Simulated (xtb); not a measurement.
# GFN1-xTB run of GeSi3H9F (SMILES F[SiH2][GeH2][SiH2][SiH3])

What is the vertical ionisation energy of GeSi3H9F at GFN1-xTB? 

The calculation is run with xtb 6.7.1.

10 further runs of the same task are left out: 10 set aside as unsound or not needed.

## 1. Starting point

GeSi3H9F has 14 atoms, charge 0, and is taken as a singlet. As SMILES, `F[SiH2][GeH2][SiH2][SiH3]`. The shape comes from GFN2-xTB, which is rough for such elements, and wasn't checked as a minimum. This is one conformer, not always the lowest.

Bond lengths: F1–Si2 1.620 Å, Si2–Ge3 2.332 Å, Ge3–Si4 2.361 Å, Si4–Si5 2.318 Å, Si2–H6 1.458 Å, Si2–H7 1.458 Å, Ge3–H8 1.518 Å, Ge3–H9 1.519 Å, Si4–H10 1.471 Å, Si4–H11 1.470 Å, Si5–H12 1.466 Å, Si5–H13 1.464 Å, Si5–H14 1.467 Å. Some angles: F1–Si2–Ge3 105.0°, Si2–Ge3–Si4 121.1°, Ge3–Si4–Si5 110.6°, F1–Si2–H6 103.2°, F1–Si2–H7 102.9°, Ge3–Si2–H6 117.3°, Ge3–Si2–H7 115.7°, Si2–Ge3–H8 107.9°, Si2–Ge3–H9 106.1°, Si4–Ge3–H8 112.0°.

## 2. Energy and gradient at GFN1-xTB

detailed.inp reads:

```
$chrg 0
$spin 0
$end
```

coord reads:

```
$coord
     -4.392857349305      1.503881844500      1.975481896161  f
     -2.715744310961     -0.004705418050      4.044202879312  si
      0.265393136942     -2.237492423341      1.690454504784  ge
      0.826509515128     -1.445413718204     -2.663587869921  si
      1.920755427592      2.740858771157     -3.342339699364  si
     -4.593338393867     -1.471907678471      5.426291875079  h
     -1.719253930923      2.022422693097      5.622010809807  h
     -0.093881593871     -5.031263525987      2.237208964422  h
      2.774892738662     -1.879653884382      3.036846574057  h
      2.708544454426     -3.241938550363     -3.641256577758  h
     -1.538596113409     -2.145519452855     -3.942119874059  h
      0.188802537111      4.463155161141     -2.037124762347  h
      1.905656515856      3.431629258753     -6.022009138606  h
      4.463136263880      3.295984717527     -2.384078478828  h
$end
```

Command:

```bash
$ xtb coord --gfn 1 --input detailed.inp --json --grad | tee coord.out
```

The log of the run:

```text
* xtb version 6.7.1
[...]
          :  # basis functions                  62          :
[...]
          :  # electrons                        32          :
[...]
          :  Hamiltonian                  GFN1-xTB          :
[...]
          :  net charge                          0          :
          :  unpaired electrons                  0          :
[...]
   *** convergence criteria satisfied after 13 iterations ***
[...]
         ::                     SUMMARY                     ::
         :::::::::::::::::::::::::::::::::::::::::::::::::::::
         :: total energy             -17.296575835151 Eh    ::
         :: gradient norm              0.027451415676 Eh/a0 ::
         :: HOMO-LUMO gap              3.624522420503 eV    ::
         ::.................................................::
         :: SCC energy               -17.402361859161 Eh    ::
         :: -> electrostatic           0.034906559833 Eh    ::
         :: repulsion energy           0.111721199018 Eh    ::
         :: dispersion energy         -0.005935175008 Eh    ::
         :: halogen bond corr.         0.000000000000 Eh    ::
         :: add. restraining           0.000000000000 Eh    ::
         :: total charge              -0.000000000000 e     ::
         :::::::::::::::::::::::::::::::::::::::::::::::::::::
[...]
        16        2.0000           -0.4167159             -11.3394 (HOMO)
        17                         -0.2835172              -7.7149 (LUMO)
[...]
     #   Z sym  total        # sym  WBO       # sym  WBO       # sym  WBO
 ---------------------------------------------------------------------------
     1   9 f    1.339 --     2 si   1.285
     2  14 si   4.211 --     1 f    1.285     3 ge   0.972     6 h    0.880
                             7 h    0.879
     3  32 ge   4.162 --     2 si   0.972     4 si   0.962     9 h    0.889
                             8 h    0.884     5 si   0.104
     4  14 si   4.052 --     5 si   1.013     3 ge   0.962    10 h    0.862
                            11 h    0.858
     5  14 si   3.939 --     4 si   1.013    13 h    0.906    14 h    0.902
                            12 h    0.901     3 ge   0.104
     6   1 h    0.994 --     2 si   0.880
     7   1 h    0.994 --     2 si   0.879
     8   1 h    0.993 --     3 ge   0.884
     9   1 h    0.993 --     3 ge   0.889
[...]
          | TOTAL ENERGY              -17.296575835151 Eh   |
          | GRADIENT NORM               0.027451415676 Eh/α |
          | HOMO-LUMO GAP               3.624522420503 eV   |
           -------------------------------------------------
[...]
```

Standard error:

```text
normal termination of xtb
```

Wall time 0.059 s (1 thread of Intel Xeon Platinum 8375C at 2.90GHz (Ice Lake), shared host).

## 3. The doublet cation, same level

mol.xyz reads:

```xyz
14

F     -2.32460000     0.79582000     1.04538000
Si    -1.43711000    -0.00249000     2.14010000
Ge     0.14044000    -1.18403000     0.89455000
Si     0.43737000    -0.76488000    -1.40951000
Si     1.01642000     1.45040000    -1.76869000
H     -2.43069000    -0.77890000     2.87147000
H     -0.90979000     1.07022000     2.97504000
H     -0.04968000    -2.66243000     1.18388000
H      1.46841000    -0.99467000     1.60703000
H      1.43330000    -1.71556000    -1.92687000
H     -0.81419000    -1.13536000    -2.08608000
H      0.09991000     2.36180000    -1.07800000
H      1.00843000     1.81594000    -3.18671000
H      2.36179000     1.74416000    -1.26160000
```

Command:

```bash
$ xtb --gfn 1 --chrg 1 --uhf 1 --grad --json --parallel 1 -- mol.xyz > run.log 2> xtb.err
```

The log of the run:

```text
* xtb version 6.7.1
[...]
          :  # basis functions                  62          :
[...]
          :  # electrons                        31          :
[...]
          :  Hamiltonian                  GFN1-xTB          :
[...]
          :  net charge                          1          :
          :  unpaired electrons                  1          :
[...]
   *** convergence criteria satisfied after 13 iterations ***
[...]
         ::                     SUMMARY                     ::
         :::::::::::::::::::::::::::::::::::::::::::::::::::::
         :: total energy             -16.811584890089 Eh    ::
         :: gradient norm              0.046527889807 Eh/a0 ::
         :: HOMO-LUMO gap              3.258222842214 eV    ::
         ::.................................................::
         :: SCC energy               -16.917370914103 Eh    ::
         :: -> electrostatic           0.109390182519 Eh    ::
         :: repulsion energy           0.111721199022 Eh    ::
         :: dispersion energy         -0.005935175008 Eh    ::
         :: halogen bond corr.         0.000000000000 Eh    ::
         :: add. restraining           0.000000000000 Eh    ::
         :: total charge               1.000000000000 e     ::
         :::::::::::::::::::::::::::::::::::::::::::::::::::::
[...]
        16        1.0000           -0.5556306             -15.1195 (HOMO)
        17                         -0.4358931             -11.8613 (LUMO)
[...]
     #   Z sym  total        # sym  WBO       # sym  WBO       # sym  WBO
 ---------------------------------------------------------------------------
     1   9 F    1.369 --     2 Si   1.305
     2  14 Si   4.068 --     1 F    1.305     7 H    0.845     6 H    0.841
                             3 Ge   0.815     4 Si   0.109
     3  32 Ge   3.871 --     9 H    0.868     8 H    0.862     2 Si   0.815
                             4 Si   0.784     5 Si   0.130
     4  14 Si   3.773 --     5 Si   0.883    10 H    0.849    11 H    0.843
                             3 Ge   0.784     2 Si   0.109
     5  14 Si   3.793 --     4 Si   0.883    13 H    0.875    14 H    0.873
                            12 H    0.871     3 Ge   0.130
     6   1 H    0.985 --     2 Si   0.841
     7   1 H    0.993 --     2 Si   0.845
     8   1 H    0.992 --     3 Ge   0.862
     9   1 H    0.992 --     3 Ge   0.868
[...]
          | TOTAL ENERGY              -16.811584890089 Eh   |
          | GRADIENT NORM               0.046527889807 Eh/α |
          | HOMO-LUMO GAP               3.258222842214 eV   |
           -------------------------------------------------
[...]
```

Standard error:

```text
normal termination of xtb
```

Run time: 0.059 s. Hardware: 1 thread of Intel Xeon Platinum 8375C at 2.90GHz (Ice Lake), shared host.

## 4. Summary of results

At GFN1-xTB:

```
                                          quantity          value
                    singlet GeSi3H9F: total energy   -17.29658 Eh
                   singlet GeSi3H9F: dipole moment         0.53 D
                     singlet GeSi3H9F: HOMO energy      -11.34 eV
                     singlet GeSi3H9F: LUMO energy       -7.71 eV
                   singlet GeSi3H9F: HOMO–LUMO gap        3.62 eV
               singlet GeSi3H9F: dispersion energy  -15.58 kJ/mol
        singlet GeSi3H9F: largest force on an atom     1.004 eV/Å
                      doublet cation: total energy   -16.81158 Eh
       doublet cation: HOMO energy (partly filled)      -15.12 eV
                       doublet cation: LUMO energy      -11.86 eV
                 doublet cation: dispersion energy  -15.58 kJ/mol
          doublet cation: largest force on an atom     1.753 eV/Å
vertical ionisation energy (to the doublet cation)      13.197 eV
```

What this shows: The vertical ionisation energy comes to 13.20 eV (304 kcal/mol). The largest force (singlet GeSi3H9F) is 1.00 eV/Å: the shape isn't a stationary point for this species at this level. No empirical shift is applied, and without it xTB methods put this difference several eV too high.
